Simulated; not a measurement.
This script for energies of removing a hydrogen of CH₄Cl₂Si, SMILES ClC[SiH2]Cl with the DFT code, driven from Python holds a mistake.

`ch4cl2si.xyz`
```text
8

Cl   -1.60050    1.54210   -0.16130
C     0.00570    0.93720   -0.20320
Si   -0.04810   -0.85650    0.16100
Cl    1.97840   -1.57480    0.13300
H     0.59420    1.49790    0.51290
H     0.42140    1.16160   -1.19540
H    -0.51820   -1.14290    1.53840
H    -0.74070   -1.62160   -0.84110
```

The script, `bde_ch4cl2si.py`:
```python
"""Cost of removing each kind of hydrogen from CH4Cl2Si, fragments frozen."""

import dft as az


def single_point(molecule, charge=0, unpaired=0):
    calc = molecule.calculation().basis(gaussian="cc-pVTZ").correlation("MP2")
    if charge:
        calc = calc.charge(charge)
    if unpaired:
        calc = calc.spin("collinear", total=unpaired)
    return calc.run().report["energy"]

def without(molecule, index):
    rest = az.Crystal.molecule()
    for i, site in enumerate(molecule.cartesian_sites):
        if i != index:
            rest = rest.atom(site.symbol, site.position_ang)
    return rest

molecule = az.Crystal.molecule_from_extxyz("ch4cl2si.xyz")

whole = single_point(molecule, 0)
hydrogen = single_point(az.Crystal.molecule().atom("H", (0, 0, 0)), 0, 1)
print(f"E(molecule) = {whole:.5f} eV, E(H) = {hydrogen:.5f} eV")
for index in [5, 7]:
    radical = single_point(without(molecule, index), 0, 1)
    print(f"H{index}: homolysis {(radical + hydrogen - whole):.3f} eV")
```

```console
$ python bde_ch4cl2si.py
Traceback (most recent call last):
  File "bde_ch4cl2si.py", line 23, in <module>
    whole = single_point(molecule, 0)
  File "bde_ch4cl2si.py", line 12, in single_point
    return calc.run().report["energy"]
           ~~~~~~~~~~~~~~~~~^^^^^^^^^^
KeyError: 'energy'
$ echo $?
1
```

What is wrong, and how is it mended?

The fault: the report has no such key (the free energy stands under free_energy_ev). Mended:

```diff
--- before
+++ after
@@ -11,3 +11,3 @@
         calc = calc.spin("collinear", total=unpaired)
-    return calc.run().report["energy"]
+    return calc.run().report["free_energy_ev"]
```

The mended script runs so:

Running `python bde_ch4cl2si.py` prints:
```text
E(molecule) = -33984.81707 eV, E(H) = -13.60052 eV
H5: homolysis 4.649 eV
H7: homolysis 4.055 eV
```

Notes:
- Total energies depend on the basis set; only differences at equal settings carry meaning.
- The geometry is a force-field or estimated start, not a minimum of this method, and the basis set is short of its limit. All parts are taken at fixed geometry, without zero-point energy.
- It ran for 20 s on 1 thread of Arm Neoverse V1, with other jobs on the host, peak memory 0.47 GiB.
